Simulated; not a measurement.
# A workflow on C2H7BO (SMILES CCBO)

We compute a series of 25 runs (r2SCAN/def2-SVP, U-r2SCAN/def2-SVP, PBE/def2-SVP, UPBE/def2-SVP, B3LYP/def2-SVP, UB3LYP/def2-SVP) of C2H7BO and its partners. 

The results are computed with an electronic-structure code.

**1. The structure to begin with**

The species is C2H7BO (11 atoms), meant as a singlet with charge 0. SMILES: `CCBO`. The shape is that of a PBE0-D4/def2-TZVP optimisation. This is one conformer, not always the lowest. The run starts from this shape.

Bond lengths: C1–C2 1.528 Å, C2–B3 1.569 Å, B3–O4 1.355 Å, C1–H5 1.093 Å, C1–H6 1.092 Å, C1–H7 1.093 Å, C2–H8 1.098 Å, C2–H9 1.101 Å, B3–H10 1.202 Å, O4–H11 0.962 Å. Some angles: C1–C2–B3 114.3°, C2–B3–O4 123.5°, C1–C2–H8 110.4°, C1–C2–H9 108.7°, B3–C2–H8 111.8°, B3–C2–H9 105.8°, C2–C1–H5 111.4°, C2–C1–H6 111.9°, C2–C1–H7 111.0°, C2–B3–H10 121.4°.

**2. A structure relaxation at r2SCAN/def2-SVP (paw set gaussian, start density atoms) (run 1)**

Contents of job.yaml:

```yaml
crystal:
  periodic: [false, false, false]
  atoms:
    - {symbol: C, position_ang: [-0.556200, 1.314000, 0.194100]}
    - {symbol: C, position_ang: [-0.148100, -0.126400, 0.498700]}
    - {symbol: B, position_ang: [0.844200, -0.749700, -0.545000]}
    - {symbol: O, position_ang: [0.775200, -2.034600, -0.968200]}
    - {symbol: H, position_ang: [-1.123600, 1.378600, -0.737900]}
    - {symbol: H, position_ang: [-1.178100, 1.737200, 0.986300]}
    - {symbol: H, position_ang: [0.322300, 1.954000, 0.082400]}
    - {symbol: H, position_ang: [-1.037300, -0.754700, 0.640300]}
    - {symbol: H, position_ang: [0.380300, -0.147700, 1.464300]}
    - {symbol: H, position_ang: [1.748300, -0.108300, -1.010000]}
    - {symbol: H, position_ang: [0.038500, -2.519500, -0.584400]}
basis:
  gaussian:
    orbitals: def2-SVP
hamiltonian:
  xc: r2scan
relax: {}
```

Command:

```console
$ dft run job.yaml --threads 1 --pin off --max-ram 3480MiB --events-out events.jsonl --progress --plain --runs-dir runs
```

The program printed:

```text
Warning: RAYON_NUM_THREADS=1 ignored (pool sized by the plan → 1); use --threads N
The last accepted step is kept in runs//last_step.txt (removed where the run ends without a failure and the disk answers)
[... 7 lines left out ...]
1019 factors; their error is unknown
[... 10 lines left out ...]
1019 factors; their error is unknown
[... 5 lines left out ...]
1019 factors; their error is unknown
[... 6 lines left out ...]
1019 factors; their error is unknown
[... 4 lines left out ...]
1019 factors; their error is unknown
[... 3 lines left out ...]
Total energy: -4906.27166356 eV, -180.3021580455 hartree
[... 11 lines left out ...]
Dipole moment:    -0.316805    -0.102302     0.224121 e Å
```

Run time: 36 s. Hardware: 1 thread of Arm Neoverse N1, shared host; peak memory 0.14 GiB.

The path in brief:

```csv
step,energy from the first frame kept (eV),largest force (eV/Å)
1,0.0000,0.3180
2,-0.0104,0.0915
3,-0.0113,0.0166
4,-0.0113,0.0127
```

After the run. Bond lengths: C1–C2 1.533 Å, C2–B3 1.576 Å, B3–O4 1.356 Å, C1–H5 1.102 Å, C1–H6 1.102 Å, C1–H7 1.102 Å, C2–H8 1.108 Å, C2–H9 1.111 Å, B3–H10 1.214 Å, O4–H11 0.967 Å. Some angles: C1–C2–B3 114.7°, C2–B3–O4 123.6°, C1–C2–H8 110.7°, C1–C2–H9 108.8°, B3–C2–H8 111.8°, B3–C2–H9 105.1°, C2–C1–H5 111.5°, C2–C1–H6 112.2°, C2–C1–H7 111.0°, C2–B3–H10 121.5°.

**3. The doublet cation: a structure relaxation at U-r2SCAN/def2-SVP (paw set gaussian, start density atoms) (run 2)**

Contents of job.yaml:

```yaml
crystal:
  periodic: [false, false, false]
  atoms:
    - symbol: C
      position_ang: [-0.556200, 1.314000, 0.194100]
    - symbol: C
      position_ang: [-0.148100, -0.126400, 0.498700]
    - symbol: B
      position_ang: [0.844200, -0.749700, -0.545000]
    - symbol: O
      position_ang: [0.775200, -2.034600, -0.968200]
    - symbol: H
      position_ang: [-1.123600, 1.378600, -0.737900]
    - symbol: H
      position_ang: [-1.178100, 1.737200, 0.986300]
    - symbol: H
      position_ang: [0.322300, 1.954000, 0.082400]
    - symbol: H
      position_ang: [-1.037300, -0.754700, 0.640300]
    - symbol: H
      position_ang: [0.380300, -0.147700, 1.464300]
    - symbol: H
      position_ang: [1.748300, -0.108300, -1.010000]
    - symbol: H
      position_ang: [0.038500, -2.519500, -0.584400]
basis:
  gaussian: {orbitals: def2-SVP}
total_charge: 1
magnetization: {spin_polarized: true, initial_magnetization: 1}
hamiltonian: {xc: {name: r2SCAN}}
relax: {}
```

Command:

```console
$ dft run job.yaml --threads 1 --pin off --max-ram 3480MiB --events-out events.jsonl --progress --plain --runs-dir runs
```

The program printed:

```text
Warning: RAYON_NUM_THREADS=1 ignored (pool sized by the plan → 1); use --threads N
The last accepted step is kept in runs//last_step.txt (removed where the run ends without a failure and the disk answers)
[... 25 lines left out ...]
1019 factors; their error is unknown
[... 17 lines left out ...]
1019 factors; their error is unknown
[... 18 lines left out ...]
1019 factors; their error is unknown
[... 18 lines left out ...]
1019 factors; their error is unknown
[... 17 lines left out ...]
1019 factors; their error is unknown
[... 6 lines left out ...]
1019 factors; their error is unknown
[... 5 lines left out ...]
1019 factors; their error is unknown
[... 5 lines left out ...]
1019 factors; their error is unknown
[... 5 lines left out ...]
1019 factors; their error is unknown
[... 4 lines left out ...]
1019 factors; their error is unknown
[... 4 lines left out ...]
Total energy: -4896.72099808 eV, -179.9511775626 hartree
[... 11 lines left out ...]
Dipole moment:    -0.160939    -0.210896     0.221214 e Å
```

It took 4.4 min on 1 thread of Arm Neoverse N1, shared host; peak memory 0.19 GiB.

Steps, from the record of the run:

```csv
step,energy from the first frame kept (eV),largest force (eV/Å)
1,0.0000,4.6354
2,-0.4731,2.8692
3,-0.6762,0.8205
4,-0.7164,0.4052
5,-0.7210,0.3360
6,-0.7256,0.1025
7,-0.7255,0.1310
8,-0.7266,0.0258
9,-0.7273,0.0372
10,-0.7277,0.1005
11,-0.7279,0.1041
12,-0.7283,0.0580
13,-0.7281,0.1401
14,-0.7285,0.0074
15,-0.7286,0.0166
16,-0.7286,0.0251
17,-0.7286,0.0177
18,-0.7286,0.0202
19,-0.7287,0.0053
```

After the run. Bond lengths: C1–C2 1.476 Å, C2–B3 1.745 Å, B3–O4 1.286 Å, C1–H5 1.101 Å, C1–H6 1.116 Å, C1–H7 1.099 Å, C2–H8 1.106 Å, C2–H9 1.112 Å, B3–H10 1.213 Å, O4–H11 0.969 Å. Some angles: C1–C2–B3 119.0°, C2–B3–O4 124.4°, C1–C2–H8 116.3°, C1–C2–H9 115.9°, B3–C2–H8 97.1°, B3–C2–H9 90.5°, C2–C1–H5 113.2°, C2–C1–H6 106.8°, C2–C1–H7 113.7°, C2–B3–H10 106.7°.

Runs 3 to 20 aren't shown in full; the table further down has their settings and results.

**4. C2H5: a single-point energy at UB3LYP/def2-SVP (paw set gaussian, start density atoms) (run 21)**

Contents of input.yaml:

```yaml
crystal:
  periodic: [false, false, false]
  atoms:
    - {symbol: C, position_ang: [-0.580193, 1.332621, 0.222138]}
    - {symbol: C, position_ang: [-0.298675, -0.040831, 0.709476]}
    - {symbol: H, position_ang: [-1.117637, 1.329647, -0.740455]}
    - {symbol: H, position_ang: [-1.219070, 1.904069, 0.928701]}
    - {symbol: H, position_ang: [0.340727, 1.925506, 0.096294]}
    - {symbol: H, position_ang: [-0.997172, -0.860239, 0.517540]}
    - {symbol: H, position_ang: [0.531320, -0.235773, 1.394505]}
basis:
  gaussian: {orbitals: def2-SVP}
magnetization: {spin_polarized: true, initial_magnetization: 1}
hamiltonian: {xc: {name: B3LYP}}
```

Command:

```console
$ dft run input.yaml --threads 1 --pin off --max-ram 3480MiB --events-out events.jsonl --progress --plain --runs-dir runs
```

The program printed:

```text
Warning: RAYON_NUM_THREADS=1 ignored (pool sized by the plan → 1); use --threads N
Functional definition: B3LYP
  name "B3LYP"
  parameter a0 = 0.2
  parameter ax = 0.72
  parameter ac = 0.81
  exchange = (1 - a0 - ax)*slater_x + ax*b88_x + a0*exact_x
  correlation = (1 - ac)*vwn_rpa_c + ac*lyp_c
606 factors; their error is unknown
mean field evaluation 1: about -2147.8262 eV, gradient 2.9e1 eV
mean field evaluation 2: about -2146.4231 eV, gradient 3.3e1 eV
mean field evaluation 4: about -2152.4541 eV, gradient 3.7e-1 eV
mean field evaluation 8: about -2152.4437 eV, gradient 1.4e-1 eV
mean field -2152.44383504 eV, -79.1008519587 hartree, gradient 3.1e-5 eV, S^2 0.753873; 0 other end points of the search recorded, 0 dependent functions left out
reference -2152.44401032 eV, -79.1008584004 hartree; 9, 8 occupied and 44, 45 virtual orbitals, 606 factors
Total energy: -2152.44401032 eV, -79.1008584004 hartree
```

Wall time 1.9 s (1 thread of Arm Neoverse N1, shared host); peak memory 0.099 GiB.

Runs 22 to 24 aren't shown in full; the table further down has their settings and results.

**5. C2H6BO: a single-point energy at UB3LYP/def2-SVP (paw set gaussian, start density atoms) (run 25)**

Contents of molecule.yaml:

```yaml
crystal:
  periodic: [false, false, false]
  atoms:
    - {symbol: C, position_ang: [-0.558074, 1.358623, 0.215230]}
    - {symbol: C, position_ang: [-0.185693, -0.108743, 0.439394]}
    - {symbol: B, position_ang: [0.743112, -0.774721, -0.638066]}
    - {symbol: O, position_ang: [0.814348, -2.076862, -0.946411]}
    - {symbol: H, position_ang: [-1.138751, 1.486572, -0.711981]}
    - {symbol: H, position_ang: [-1.162904, 1.759619, 1.043980]}
    - {symbol: H, position_ang: [0.343534, 1.983355, 0.120561]}
    - {symbol: H, position_ang: [-1.097421, -0.728771, 0.579739]}
    - {symbol: H, position_ang: [0.376427, -0.207420, 1.391802]}
    - {symbol: H, position_ang: [0.182622, -2.640452, -0.463648]}
basis:
  gaussian:
    orbitals: def2-SVP
magnetization:
  spin_polarized: true
  initial_magnetization: 1
hamiltonian:
  xc: {name: B3LYP}
```

Command:

```console
$ dft run molecule.yaml --threads 1 --pin off --max-ram 3480MiB --events-out events.jsonl --progress --plain --runs-dir runs
```

The program printed:

```text
Warning: RAYON_NUM_THREADS=1 ignored (pool sized by the plan → 1); use --threads N
Functional definition: B3LYP
  name "B3LYP"
  parameter a0 = 0.2
  parameter ax = 0.72
  parameter ac = 0.81
  exchange = (1 - a0 - ax)*slater_x + ax*b88_x + a0*exact_x
  correlation = (1 - ac)*vwn_rpa_c + ac*lyp_c
961 factors; their error is unknown
mean field evaluation 1: about -4882.3980 eV, gradient 4.5e1 eV
mean field evaluation 2: about -4875.1261 eV, gradient 6.1e1 eV
mean field evaluation 4: about -4891.1736 eV, gradient 2.8e0 eV
mean field evaluation 8: about -4891.2082 eV, gradient 3.2e-2 eV
mean field evaluation 16: about -4891.1962 eV, gradient 4.1e-5 eV
mean field -4891.19619172 eV, -179.7481446739 hartree, gradient 4.1e-5 eV, S^2 0.751742; 0 other end points of the search recorded, 0 dependent functions left out
reference -4891.19641628 eV, -179.7481529264 hartree; 16, 15 occupied and 70, 71 virtual orbitals, 961 factors
Total energy: -4891.19641628 eV, -179.7481529264 hartree
```

Run time: 6 s. Hardware: 1 thread of Arm Neoverse N1, shared host; peak memory 0.18 GiB.

**6. All runs side by side**

```csv
run,level,broken bond,task,partner,energy (Eh),wall time
1,"r2SCAN/def2-SVP (paw set gaussian, start density atoms)",–,optimise,base,-180.302158,36 s
2,"U-r2SCAN/def2-SVP (paw set gaussian, start density atoms)",–,optimise,cation,-179.951178,4.4 min
3,"U-r2SCAN/def2-SVP (paw set gaussian, start density atoms)",–,optimise,anion,-180.239421,3.2 min
4,"U-r2SCAN/def2-SVP (paw set gaussian, start density atoms)","(3, 2)",optimise,fragment,-101.101492,14 s
5,"U-r2SCAN/def2-SVP (paw set gaussian, start density atoms)","(3, 2)",optimise,fragment,-79.044790,28 s
6,"U-r2SCAN/def2-SVP (paw set gaussian, start density atoms)","(8, 2)",optimise,fragment,-179.655815,3.5 min
7,"U-r2SCAN/def2-SVP (paw set gaussian, start density atoms)","(10, 3)",optimise,fragment,-179.635688,2.6 min
8,"PBE/def2-SVP (paw set gaussian, start density atoms)",–,energy,base,-180.169477,3.3 s
9,"UPBE/def2-SVP (paw set gaussian, start density atoms)",–,energy,cation,-179.822190,6 s
10,"UPBE/def2-SVP (paw set gaussian, start density atoms)",–,energy,anion,-180.104749,6.6 s
11,"UPBE/def2-SVP (paw set gaussian, start density atoms)","(3, 2)",energy,fragment,-101.031286,1.1 s
12,"UPBE/def2-SVP (paw set gaussian, start density atoms)","(3, 2)",energy,fragment,-78.975314,1.9 s
13,"UPBE/def2-SVP (paw set gaussian, start density atoms)","(8, 2)",energy,fragment,-0.498629,0.1 s
14,"UPBE/def2-SVP (paw set gaussian, start density atoms)","(8, 2)",energy,fragment,-179.522748,4.8 s
15,"UPBE/def2-SVP (paw set gaussian, start density atoms)","(10, 3)",energy,fragment,-0.498629,0.12 s
16,"UPBE/def2-SVP (paw set gaussian, start density atoms)","(10, 3)",energy,fragment,-179.503857,5.1 s
17,"B3LYP/def2-SVP (paw set gaussian, start density atoms)",–,energy,base,-180.422394,4.5 s
18,"UB3LYP/def2-SVP (paw set gaussian, start density atoms)",–,energy,cation,-180.065009,6.9 s
19,"UB3LYP/def2-SVP (paw set gaussian, start density atoms)",–,energy,anion,-180.354570,6.9 s
20,"UB3LYP/def2-SVP (paw set gaussian, start density atoms)","(3, 2)",energy,fragment,-101.162619,1.1 s
21,"UB3LYP/def2-SVP (paw set gaussian, start density atoms)","(3, 2)",energy,fragment,-79.100858,1.9 s
22,"UB3LYP/def2-SVP (paw set gaussian, start density atoms)","(8, 2)",energy,fragment,-0.501259,0.12 s
23,"UB3LYP/def2-SVP (paw set gaussian, start density atoms)","(8, 2)",energy,fragment,-179.770642,6 s
24,"UB3LYP/def2-SVP (paw set gaussian, start density atoms)","(10, 3)",energy,fragment,-0.501259,0.12 s
25,"UB3LYP/def2-SVP (paw set gaussian, start density atoms)","(10, 3)",energy,fragment,-179.748153,6 s
```

**7. What came out**

| quantity | value |
| --- | --- |
| C2H6BO, run 25: total energy | -179.74815 Eh |
| C2H6BO, run 25: ⟨S²⟩ | 0.752 |
| adiabatic electron affinity (to the doublet anion, shapes relaxed at r2SCAN/def2-SVP, no zero-point term), PBE/def2-SVP | -1.761 eV |
| adiabatic electron affinity (to the doublet anion, shapes relaxed at r2SCAN/def2-SVP, no zero-point term), B3LYP/def2-SVP | -1.846 eV |
| dissociation energy of the H10–B3 bond into doublet H and doublet C2H6BO (shapes relaxed at r2SCAN/def2-SVP, no zero-point term), PBE/def2-SVP | 4.544 eV |
| dissociation energy of the H8–C2 bond into doublet H and doublet C2H6BO (shapes relaxed at r2SCAN/def2-SVP, no zero-point term), PBE/def2-SVP | 4.030 eV |
| dissociation energy of the B3–C2 bond into doublet BH2O and doublet C2H5 (shapes relaxed at r2SCAN/def2-SVP, no zero-point term), PBE/def2-SVP | 4.432 eV |
| adiabatic ionisation energy (to the doublet cation, no zero-point term), r2SCAN/def2-SVP | 9.551 eV |
| adiabatic ionisation energy (to the doublet cation, shapes relaxed at r2SCAN/def2-SVP, no zero-point term), PBE/def2-SVP | 9.450 eV |
| adiabatic ionisation energy (to the doublet cation, shapes relaxed at r2SCAN/def2-SVP, no zero-point term), B3LYP/def2-SVP | 9.725 eV |

**Reading.** At PBE/def2-SVP: the adiabatic electron affinity (to the doublet anion, shapes relaxed at r2SCAN/def2-SVP, no zero-point term) is −1.76 eV (−170 kJ/mol). A negative value puts this state of the anion above the relaxed parent: the electron is not bound at this level, and such a value depends on the basis. At B3LYP/def2-SVP: the adiabatic electron affinity (to the doublet anion, shapes relaxed at r2SCAN/def2-SVP, no zero-point term) is −1.85 eV (−43 kcal/mol). At PBE/def2-SVP: the dissociation energy of the H10–B3 bond into doublet H and doublet C2H6BO (shapes relaxed at r2SCAN/def2-SVP, no zero-point term) is 4.54 eV (438 kJ/mol). At PBE/def2-SVP: the dissociation energy of the H8–C2 bond into doublet H and doublet C2H6BO (shapes relaxed at r2SCAN/def2-SVP, no zero-point term) is 4.03 eV (93 kcal/mol). At PBE/def2-SVP: the dissociation energy of the B3–C2 bond into doublet BH2O and doublet C2H5 (shapes relaxed at r2SCAN/def2-SVP, no zero-point term) is 4.43 eV (102 kcal/mol). Totals of different functionals can't be ranked against each other. All runs together took 16 min, the longest 4.4 min.
